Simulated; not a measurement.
# SrZnCl4: a trial structure relaxed, part 4 of 4

Aim: relax SrZnCl4 from this start, KPrTe4 type (P4/nbm, No. 125), and see where it ends.

DFT PBE, scalar-relativistic, plane waves, PAW.

**5. Full relaxation**

The input, input.yaml:

```yaml
crystal:
  lattice:
    - [6.3811162358, 0.0, 0.0]
    - [0.0, 6.3811162358, 0.0]
    - [0.0, 0.0, 6.8983841762]
  atoms:
    - { symbol: Sr, position: [0.0, 0.0, 0.0] }
    - { symbol: Sr, position: [0.5, 0.5, 0.0] }
    - { symbol: Zn, position: [0.0, 0.0, 0.5] }
    - { symbol: Zn, position: [0.5, 0.5, 0.5] }
    - { symbol: Cl, position: [0.3093523129, 0.8093523129, 0.2764000802] }
    - { symbol: Cl, position: [0.1906476871, 0.3093523129, 0.2764000802] }
    - { symbol: Cl, position: [0.6906476871, 0.1906476871, 0.2764000802] }
    - { symbol: Cl, position: [0.8093523129, 0.6906476871, 0.2764000802] }
    - { symbol: Cl, position: [0.3093523129, 0.1906476871, 0.7235999198] }
    - { symbol: Cl, position: [0.1906476871, 0.6906476871, 0.7235999198] }
    - { symbol: Cl, position: [0.6906476871, 0.8093523129, 0.7235999198] }
    - { symbol: Cl, position: [0.8093523129, 0.3093523129, 0.7235999198] }
basis:
  ecutwfc: 420
kpoints:
  mp_grid: { grid: [4, 4, 4] }
hamiltonian:
  xc: pbe
scf:
  occupations: { method: gaussian, width: 0.02 }
output:
  forces: true
  stress: true
  eigenvalues: true
relax:
  adjacent_minimum: "off"
  f_tol: 0.01
  max_steps: 80
  cell: { stress_tol: 0.05 }
```

Command:

```sh
> dft run input.yaml --threads 1 --pin off --max-ram 2560MiB --backend cpu --events-out ev --progress --plain --runs-dir out
```

Output:

```text
Warning: RAYON_NUM_THREADS=1 ignored (pool sized by the plan → 1); use --threads N
Engine: dft, aarch64-unknown-linux-gnu
Pseudopotentials: kind: paw
Pseudopotential: Sr, paw, valence charge 10, recommended cutoff 420 eV (normal), Sr.paw
Pseudopotential: Zn, paw, valence charge 12, recommended cutoff 420 eV (normal), Zn.paw
Pseudopotential: Cl, paw, valence charge 7, recommended cutoff 420 eV (normal), Cl.paw
Functional definition: PBE
  parameter kappa = 0.804
  parameter beta = 0.06672455060314922
  exchange = pbe_x(kappa = kappa, mu = beta*pi^2/3)
  correlation = pbe_c(beta = beta)
Crystal: 12 atoms, lattice volume = 280.893 Å³
Basis set: ecut = 420 eV, 5499 PW (Γ), exchange–correlation on 90×90×96 points (8 copies of the dense FFT grid, shifted against one another)
Bands: 62, of which v1, the nominal top of the filled ones, is band 50 counted from 1 (49 counted from 0)
Symmetry: 16 space group operations
Space group: P4/nbm (ITA 125), of the structure as read, at distance tolerance 6.5e-5 Å
k-points: 18 of 64
Non-local potential: Sr, projectors of the file, l = 0: 3, l = 1: 2, l = 2: 2
Non-local potential: Zn, projectors of the file, l = 0: 2, l = 1: 2, l = 2: 3, l = 3: 1
Non-local potential: Cl, projectors of the file, l = 0: 2, l = 1: 2, l = 2: 2
PAW form: soft (Blöchl's): semilocal exchange-correlation on the pseudo side does not see the compensation charge
PAW one-centre angular grid: Sr, 110 points (default); XC on 64 Gauss nodes
PAW one-centre angular grid: Zn, 590 points (default); XC on 64 Gauss nodes
PAW one-centre angular grid: Cl, 110 points (default); XC on 64 Gauss nodes
Initial density: superposition of atomic densities (neutral atoms: chi_scale 0, normalization atom), corrected by the library's trained network
Initial wavefunctions: pseudopotential atomic-orbital guess
Functional: x = pbe(κ = 0.804, μ = 0.2195149727645171), c = pbe(β = 0.06672455060314922)
SCF iter   1: F=—  HF=-22379.408289 eV  |F-HF|=—  |Δ(HF+E_count)|=         —  Δρ=1.35e-3  dr2=1.13e-2  ethr=1.77e-3  ⟨swp⟩=11.1  Hψ=6153  notcnv=0  defer=9
preconditioner: auto → Resta (q_TF=auto, 2.297 Å⁻¹)  ε∞=4.3  [insulator: Δε(μ)=1.555 eV  Ē_g=11.962 eV  σ=0.020 eV  W_gap=1.00  n_scr=64 (ndim 8)  ℏωp=21.7 eV  f_vac=0.036  D(μ)=0.00/eV (n_scr^D=0)  ε∞_Penn≈4.3]
SCF iter   2: F=—  HF=-22379.411364 eV  |F-HF|=—  |Δ(HF+E_count)|=   3.07e-3  Δρ=6.66e-4  dr2=2.13e-3  ethr=1.13e-5  ⟨swp⟩=3.1  Hψ=2406  notcnv=0  defer=124
SCF iter   3: F=—  HF=-22379.411261 eV  |F-HF|=—  |Δ(HF+E_count)|=   1.02e-4  Δρ=3.19e-4  dr2=3.28e-4  ethr=2.13e-6  ⟨swp⟩=2.1  Hψ=1666  notcnv=0  defer=124
SCF iter   4: F=—  HF=-22379.411187 eV  |F-HF|=—  |Δ(HF+E_count)|=   7.46e-5  Δρ=1.28e-4  dr2=4.69e-5  ethr=3.28e-7  ⟨swp⟩=2.1  Hψ=1578  notcnv=0  defer=124
SCF iter   5: F=—  HF=-22379.411227 eV  |F-HF|=—  |Δ(HF+E_count)|=   3.99e-5  Δρ=3.87e-5  dr2=5.15e-6  ethr=4.69e-8  ⟨swp⟩=2.0  Hψ=1748  notcnv=0  defer=124
SCF iter   6: F=—  HF=-22379.411231 eV  |F-HF|=—  |Δ(HF+E_count)|=   4.48e-6  Δρ=9.40e-6  dr2=4.17e-7  ethr=5.15e-9  ⟨swp⟩=2.6  Hψ=1987  notcnv=0  defer=124
SCF iter   7: F=-22379.411232 eV  HF=-22379.411232 eV  |F-HF|=3.21e-8  |Δ(HF+E_count)|=   5.92e-7  Δρ=3.05e-6  dr2=5.09e-8  ethr=1.00e-10  ⟨swp⟩=12.9  Hψ=5841  notcnv=0
SCF 1 converged in 7 iterations: F = -22379.411232 eV  dr2 = 5.09e-8
relax step   1: F+E_penalty+E_count = -22379.41123176 eV  Δ(F+E_penalty+E_count) = +0.000e0 eV  max|allowed force component| = 3.174e-2 eV/Å  Δτ_max = 0.0000 Å  P = +0.026 GPa  Ω = 280.893 Å³  (7 SCF iters, dr2 threshold 1.00e-7 eV, accepted)
Crystal: 12 atoms, lattice volume = 281.713 Å³
Basis set: ecut = 420 eV, 5515 PW (Γ), exchange–correlation on 90×90×96 points (8 copies of the dense FFT grid, shifted against one another)
Initial density: handed on by an earlier stage of this run
Initial wavefunctions: those handed on with the density
iter 1 solved again at ethr=9.26e-7 eV; its pass at ethr=3.10e-3 eV (dr2=9.26e-4 eV) is discarded
SCF iter   1: F=—  HF=-22379.409937 eV  |F-HF|=—  |Δ(HF+E_count)|=         —  Δρ=5.96e-4  dr2=6.92e-4  ethr=9.26e-7  ⟨swp⟩=3.3  Hψ=5749  notcnv=0
preconditioner: auto → Resta (q_TF=auto, 2.296 Å⁻¹)  ε∞=4.3  [insulator: Δε(μ)=1.556 eV  Ē_g=11.930 eV  σ=0.020 eV  W_gap=1.00  n_scr=56 (ndim 8)  ℏωp=21.7 eV  f_vac=0.039  D(μ)=0.00/eV (n_scr^D=0)  ε∞_Penn≈4.3]
SCF iter   2: F=—  HF=-22379.409836 eV  |F-HF|=—  |Δ(HF+E_count)|=   1.01e-4  Δρ=2.98e-4  dr2=1.74e-4  ethr=6.92e-7  ⟨swp⟩=3.0  Hψ=1723  notcnv=0
SCF iter   3: F=—  HF=-22379.409842 eV  |F-HF|=—  |Δ(HF+E_count)|=   5.60e-6  Δρ=1.26e-4  dr2=3.50e-5  ethr=1.74e-7  ⟨swp⟩=2.0  Hψ=1672  notcnv=0
SCF iter   4: F=—  HF=-22379.409844 eV  |F-HF|=—  |Δ(HF+E_count)|=   2.73e-6  Δρ=4.07e-5  dr2=6.09e-6  ethr=3.50e-8  ⟨swp⟩=2.2  Hψ=1704  notcnv=0
SCF iter   5: F=—  HF=-22379.409847 eV  |F-HF|=—  |Δ(HF+E_count)|=   2.37e-6  Δρ=1.25e-5  dr2=7.79e-7  ethr=6.09e-9  ⟨swp⟩=2.0  Hψ=1785  notcnv=0
SCF iter   6: F=-22379.409848 eV  HF=-22379.409847 eV  |F-HF|=5.92e-8  |Δ(HF+E_count)|=   7.40e-7  Δρ=2.90e-6  dr2=5.25e-8  ethr=1.73e-10  ⟨swp⟩=9.1  Hψ=5656  notcnv=0
SCF 2 converged in 6 iterations: F = -22379.409848 eV  dr2 = 5.25e-8
relax step   2: F+E_penalty+E_count = -22379.40984755 eV  Δ(F+E_penalty+E_count) = +1.384e-3 eV  max|allowed force component| = 4.260e-2 eV/Å  Δτ_max = 0.0113 Å  P = -0.092 GPa  Ω = 281.713 Å³  energy of the carried Pulay correction = -8.897e-5 eV  (6 SCF iters, dr2 threshold 1.73e-7 eV, rejected (line search))
Crystal: 12 atoms, lattice volume = 281.142 Å³
iter 1 solved again at ethr=3.09e-7 eV; its pass at ethr=3.10e-3 eV (dr2=3.09e-4 eV) is discarded
SCF iter   1: F=—  HF=-22379.412829 eV  |F-HF|=—  |Δ(HF+E_count)|=         —  Δρ=3.45e-4  dr2=2.36e-4  ethr=3.09e-7  ⟨swp⟩=3.1  Hψ=5551  notcnv=0
preconditioner: auto → Resta (q_TF=auto, 2.297 Å⁻¹)  ε∞=4.3  [insulator: Δε(μ)=1.561 eV  Ē_g=11.935 eV  σ=0.020 eV  W_gap=1.00  n_scr=64 (ndim 8)  ℏωp=21.7 eV  f_vac=0.038  D(μ)=0.00/eV (n_scr^D=0)  ε∞_Penn≈4.3]
SCF iter   2: F=—  HF=-22379.412787 eV  |F-HF|=—  |Δ(HF+E_count)|=   4.22e-5  Δρ=1.73e-4  dr2=6.33e-5  ethr=2.36e-7  ⟨swp⟩=2.7  Hψ=1602  notcnv=0
SCF iter   3: F=—  HF=-22379.412788 eV  |F-HF|=—  |Δ(HF+E_count)|=   1.74e-6  Δρ=7.90e-5  dr2=1.36e-5  ethr=6.33e-8  ⟨swp⟩=2.0  Hψ=1806  notcnv=0
SCF iter   4: F=—  HF=-22379.412775 eV  |F-HF|=—  |Δ(HF+E_count)|=   1.30e-5  Δρ=2.43e-5  dr2=2.15e-6  ethr=1.36e-8  ⟨swp⟩=2.2  Hψ=1648  notcnv=0
SCF iter   5: F=—  HF=-22379.412809 eV  |F-HF|=—  |Δ(HF+E_count)|=   3.38e-5  Δρ=6.70e-6  dr2=2.40e-7  ethr=2.15e-9  ⟨swp⟩=2.0  Hψ=1672  notcnv=0
SCF iter   6: F=—  HF=-22379.412809 eV  |F-HF|=—  |Δ(HF+E_count)|=   2.27e-7  Δρ=1.69e-6  dr2=1.76e-8  ethr=2.40e-10  ⟨swp⟩=2.2  Hψ=1959  notcnv=0
SCF iter   7: F=—  HF=-22379.412809 eV  |F-HF|=—  |Δ(HF+E_count)|=   2.60e-8  Δρ=3.97e-7  dr2=6.65e-10  ethr=1.76e-11  ⟨swp⟩=2.0  Hψ=1647  notcnv=0
SCF iter   8: F=-22379.412809 eV  HF=-22379.412809 eV  |F-HF|=1.02e-10  |Δ(HF+E_count)|=   1.34e-9  Δρ=1.60e-7  dr2=6.12e-11  ethr=1.00e-12  ⟨swp⟩=8.2  Hψ=5439  notcnv=0
SCF 3 converged in 8 iterations: F = -22379.412809 eV  dr2 = 6.12e-11
relax step   3: F+E_penalty+E_count = -22379.41280942 eV  Δ(F+E_penalty+E_count) = -1.578e-3 eV  max|allowed force component| = 1.122e-3 eV/Å  Δτ_max = 0.0049 Å  P = -0.009 GPa  Ω = 281.142 Å³  energy of the carried Pulay correction = -2.707e-5 eV  (8 SCF iters, accepted)
Initial wavefunctions: pseudopotential atomic-orbital guess (no wavefunctions were taken with the density)
iter 1 solved again at ethr=2.17e-7 eV; its pass at ethr=3.10e-3 eV (dr2=2.17e-4 eV) is discarded
SCF iter   1: F=—  HF=-22379.412428 eV  |F-HF|=—  |Δ(HF+E_count)|=         —  Δρ=7.25e-5  dr2=3.09e-7  ethr=2.17e-7  ⟨swp⟩=4.8  Hψ=9836  notcnv=0
preconditioner: auto → Resta (q_TF=auto, 2.297 Å⁻¹)  ε∞=4.3  [insulator: Δε(μ)=1.563 eV  Ē_g=11.936 eV  σ=0.020 eV  W_gap=1.00  n_scr=64 (ndim 8)  ℏωp=21.7 eV  f_vac=0.038  D(μ)=0.00/eV (n_scr^D=0)  ε∞_Penn≈4.3]
SCF iter   2: F=—  HF=-22379.412734 eV  |F-HF|=—  |Δ(HF+E_count)|=   3.06e-4  Δρ=3.66e-5  dr2=8.11e-8  ethr=3.09e-10  ⟨swp⟩=3.4  Hψ=2681  notcnv=0
SCF iter   3: F=—  HF=-22379.412832 eV  |F-HF|=—  |Δ(HF+E_count)|=   9.86e-5  Δρ=3.16e-6  dr2=1.04e-8  ethr=8.11e-11  ⟨swp⟩=2.0  Hψ=1933  notcnv=0
SCF iter   4: F=-22379.412833 eV  HF=-22379.412833 eV  |F-HF|=6.91e-10  |Δ(HF+E_count)|=   2.04e-7  Δρ=2.25e-7  dr2=7.06e-11  ethr=1.00e-12  ⟨swp⟩=5.8  Hψ=5720  notcnv=0
SCF 4 converged in 4 iterations: F = -22379.412833 eV  dr2 = 7.06e-11
relax step   4: F+E_penalty+E_count = -22379.41283250 eV  Δ(F+E_penalty+E_count) = -2.309e-5 eV  max|allowed force component| = 1.126e-3 eV/Å  Δτ_max = 0.0000 Å  P = -0.009 GPa  Ω = 281.142 Å³  stress off target by 9.99e-3 GPa  SCF on the basis re-selected at this cell (its energy is not comparable with the rows above)  (4 SCF iters)
basis re-selected at this cell: Δ(F+E_penalty+E_count) = -2.309e-5 eV, ΔP = +0.000 GPa vs the last step (what re-selecting the basis moved, of the pressure what is left beyond the Pulay correction that the steps carried, after the strain that the cell walked since its last selection, with what the two solves' SCF thresholds leave and, on support functions, any second-order correction that the steps lacked; it is no measure of the basis error at this ecutwfc). This SCF's stress stands 9.99e-3 GPa from its target on what of the cell is left free (relax.cell.stress_tol is 5.00e-2 GPa) and its largest allowed force component is 1.13e-3 eV/Å (relax.f_tol is 1.00e-2 eV/Å): within both
SCF converged after 4 iterations
Free energy (F): -22379.412833 eV
Harris-Foulkes:  -22379.412833 eV  (|F-HF|=6.91e-10)
Internal energy: -22379.412833 eV  (E = F + TS)
E sigma→0 (E₀):  -22379.412833 eV
Fermi energy:    5.010343 eV
--- Per-component energies (eV) ---
  E_band       = -319.446986
  E_kinetic    = 2038.603677
  E_local      = -7185.843531  (includes V_loc(G=0)·N_el)
  E_nonlocal   = 1872.696690
  E_hartree    = 2614.042820
  E_xc         = -1474.115205
  E_vxc        = -1399.301787  (∫ρ·V_xc dr)
  E_paw        = -14332.804408  (= ΣΔE_a)
  E_vpaw       = -873.688192  (= ΣTr[D̂ρ^β])
  E_aug_tail   = -0.000029  (compensation charges beyond the density's cutoff)
  E_ewald      = -5911.992846
  E_smearing   = -0.000000  (= −TS)
  E_closure    = 0.000000  (closes the sum)
  Σ components = -22379.412833   (vs F -22379.412833, Δ=0.00e0)
--- Forces (eV/Å), atoms counted from 1 ---
  atom   1  Sr     0.00000000    -0.00000000    -0.00000000
  atom   2  Sr    -0.00000000     0.00000000     0.00000000
  atom   3  Zn     0.00000000    -0.00000000    -0.00000000
  atom   4  Zn    -0.00000000     0.00000000     0.00000000
  atom   5  Cl    -0.00047438    -0.00047438     0.00112577
  atom   6  Cl     0.00047438    -0.00047438     0.00112577
  atom   7  Cl     0.00047438     0.00047438     0.00112577
  atom   8  Cl    -0.00047438     0.00047438     0.00112577
  atom   9  Cl    -0.00047438     0.00047438    -0.00112577
  atom  10  Cl     0.00047438     0.00047438    -0.00112577
  atom  11  Cl     0.00047438    -0.00047438    -0.00112577
  atom  12  Cl    -0.00047438    -0.00047438    -0.00112577
  max |Σ_I F_I| component: 1.04e-17 eV/Å
--- Stress (GPa, compression-positive) ---
       -0.009991       0.000000      -0.000000
        0.000000      -0.009991       0.000000
       -0.000000       0.000000      -0.006702
  P = ⅓ Tr σ = -0.0089 GPa (-0.089 kbar)
--- Band table (eV; the first three rows and the last of 18) ---
  k-point 0: bands = ["-29.2956", "-29.2899", "-11.6220", "-11.4961", "-11.4961", "-11.3937", "-11.2955", "-11.2955", "-9.9472", "-9.1457", "-9.0437", "-9.0437", "-8.9770", "-8.9770", "-8.8883", "-8.6915", "-1.8824", "-1.8824", "-1.8341", "-1.8316", "-1.7486", "-1.7399", "-1.7399", "-1.7271", "-1.7097", "-1.6940", "-0.7794", "0.1801", "0.9348", "1.2862", "1.2862", "1.3019", "1.4439", "1.4439", "1.6189", "2.0407", "2.0407", "2.3187", "3.1541", "3.2100", "3.3433", "3.3433", "3.4292", "3.6206", "3.6481", "3.9104", "4.1391", "4.1391", "4.1745", "4.1745", "5.7918", "6.5833", "8.9391", "9.6209", "9.9068", "10.4654", "10.4654", "10.8228", "10.8228", "10.8925", "11.2156", "11.3413"]
  k-point 1: bands = ["-29.2956", "-29.2899", "-11.6418", "-11.4916", "-11.4916", "-11.3954", "-11.2956", "-11.2956", "-9.8251", "-9.2603", "-9.1621", "-9.1621", "-8.8723", "-8.8613", "-8.8613", "-8.7084", "-1.8780", "-1.8780", "-1.8198", "-1.8115", "-1.7487", "-1.7417", "-1.7417", "-1.7270", "-1.7118", "-1.6940", "-0.6456", "0.4021", "0.6917", "1.1877", "1.1877", "1.2732", "1.5118", "1.5420", "1.5420", "2.1203", "2.1203", "2.5414", "2.6150", "3.1996", "3.2105", "3.2105", "3.5592", "3.6193", "3.6498", "3.8595", "4.1451", "4.1451", "4.2050", "4.2050", "6.0390", "6.7740", "8.5930", "9.6920", "9.8657", "10.2718", "10.2718", "10.6298", "10.7742", "11.1866", "11.2687", "11.2687"]
  k-point 2: bands = ["-29.2956", "-29.2899", "-11.6607", "-11.4870", "-11.4870", "-11.3972", "-11.2958", "-11.2958", "-9.5685", "-9.5103", "-9.2234", "-9.2234", "-8.8520", "-8.8028", "-8.8028", "-8.7295", "-1.8736", "-1.8736", "-1.8083", "-1.7908", "-1.7484", "-1.7436", "-1.7436", "-1.7269", "-1.7141", "-1.6940", "-0.4388", "0.3823", "0.7288", "1.1192", "1.1192", "1.2850", "1.3824", "1.6265", "1.6265", "2.0703", "2.1940", "2.1940", "2.8684", "3.0638", "3.0741", "3.0741", "3.6181", "3.6513", "3.6777", "3.7626", "4.1518", "4.1518", "4.2288", "4.2288", "6.3037", "6.9728", "8.1173", "9.6181", "10.2428", "10.2695", "10.2695", "10.3864", "10.4049", "10.8666", "10.8666", "11.1592"]
  k-point 17: bands = ["-29.2927", "-29.2927", "-11.5139", "-11.5139", "-11.5095", "-11.5095", "-11.2826", "-11.2826", "-9.3732", "-9.3732", "-9.1094", "-9.1094", "-9.0531", "-9.0531", "-8.9082", "-8.9082", "-1.8691", "-1.8691", "-1.8092", "-1.8092", "-1.7339", "-1.7339", "-1.7205", "-1.7205", "-1.7105", "-1.7105", "0.3597", "0.3597", "1.4531", "1.4531", "1.5849", "1.5849", "1.5982", "1.5982", "2.3707", "2.3707", "2.5424", "2.5424", "2.5514", "2.5514", "2.6961", "2.6961", "2.7339", "2.7339", "3.1540", "3.1540", "3.6043", "3.6043", "3.7163", "3.7163", "6.7801", "6.7801", "9.2984", "9.2984", "10.5146", "10.5146", "10.9572", "10.9572", "10.9581", "10.9581", "10.9734", "10.9734"]
--- Relaxed structure (3 steps of the walk, 2 accepted, 1 SCFs on fresh bases) ---
  F+E_penalty+E_count = -22379.41283250 eV   max|allowed force component| = 1.126e-3 eV/Å   (the final SCF, on the basis selected at the relaxed cell)
  cell:  # Å, volume = 281.1421 Å³
    - [6.391114335620933, -2.3456700616855951e-35, -6.450592669635386e-35]
    - [7.037010185056785e-35, 6.391114335620933, -1.1728350308427976e-35]
    - [-7.607446395664661e-35, -1.267907732610777e-35, 6.882919358471238]
  atoms:
    - { symbol: Sr, position: [-2.8317986290099817e-21, 1.4158993145049887e-20, 2.0955673962531536e-20] }
    - { symbol: Sr, position: [0.5, 0.5, 2.0955673962531533e-20] }
    - { symbol: Zn, position: [-2.8317986290099723e-21, 1.415899314504988e-20, 0.5000000000000001] }
    - { symbol: Zn, position: [0.5, 0.5, 0.5000000000000001] }
    - { symbol: Cl, position: [0.3090765494584546, 0.8090765494584546, 0.2770039313244059] }
    - { symbol: Cl, position: [0.19092345054154541, 0.3090765494584546, 0.2770039313244059] }
    - { symbol: Cl, position: [0.6909234505415454, 0.19092345054154541, 0.2770039313244059] }
    - { symbol: Cl, position: [0.8090765494584546, 0.6909234505415454, 0.2770039313244059] }
    - { symbol: Cl, position: [0.3090765494584546, 0.19092345054154541, 0.7229960686755942] }
    - { symbol: Cl, position: [0.19092345054154541, 0.6909234505415454, 0.7229960686755942] }
    - { symbol: Cl, position: [0.6909234505415454, 0.8090765494584546, 0.7229960686755942] }
    - { symbol: Cl, position: [0.8090765494584546, 0.3090765494584546, 0.7229960686755942] }
```

It took 1.8 min on 1 thread of Arm Neoverse V1, shared host; peak memory 0.62 GiB.

The steps of the relaxation:

```csv
step,E - E(step 1) (eV/cell),largest force component (eV/Å),pressure (GPa),volume (Å³)
1,0.0000,0.0317,0.03,280.89
2,0.0014,0.0426,-0.09,281.71
3,-0.0016,0.0011,-0.01,281.14
4,-0.0016,0.0011,-0.01,281.14
```

Step 1 is the start. Step 4 repeats the geometry before it on a plane-wave basis chosen anew for that cell, so its energy need not be comparable with the rows above. Step 2 was tried and not accepted.

|  | before | after | change |
| --- | --- | --- | --- |
| a (Å) | 6.381 | 6.391 | +0.2 % |
| b (Å) | 6.381 | 6.391 | +0.2 % |
| c (Å) | 6.898 | 6.883 | -0.2 % |
| volume (Å³/atom) | 23.41 | 23.43 | +0.1 % |
| shortest distance (Å) | 2.785 | 2.783 | -0.1 % |
| space group (0.01 Å) | P4/nbm | P4/nbm | same |

Forces and stress were held to the start's 16 operations: a distortion of lower symmetry was not tested.

**6. Results**

This closing draws on all 4 parts. Changes of volume or cell count from the first structure of part 1.

Formation energies count from the elements, computed with the same settings in runs not shown here.

| quantity | value |
| --- | --- |
| cell | a = 6.391 Å, b = 6.391 Å, c = 6.883 Å, α = 90.00°, β = 90.00°, γ = 90.00° |
| space group | P4/nbm (No. 125) |
| volume | 23.43 Å³/atom |
| gap on the mesh | 1.56 eV |
| formation energy from the elements | -1.446 eV/atom |

What this shows: The space group stayed P4/nbm, and from the first guess the volume went from 26.15 to 23.43 Å³/atom. With -1.45 eV/atom it lies under the elements, which doesn't yet make it stable against other compounds of them.

The gaps are Kohn-Sham values of a semilocal functional, not quasiparticle or optical gaps. Such gaps usually fall short of the measured ones.
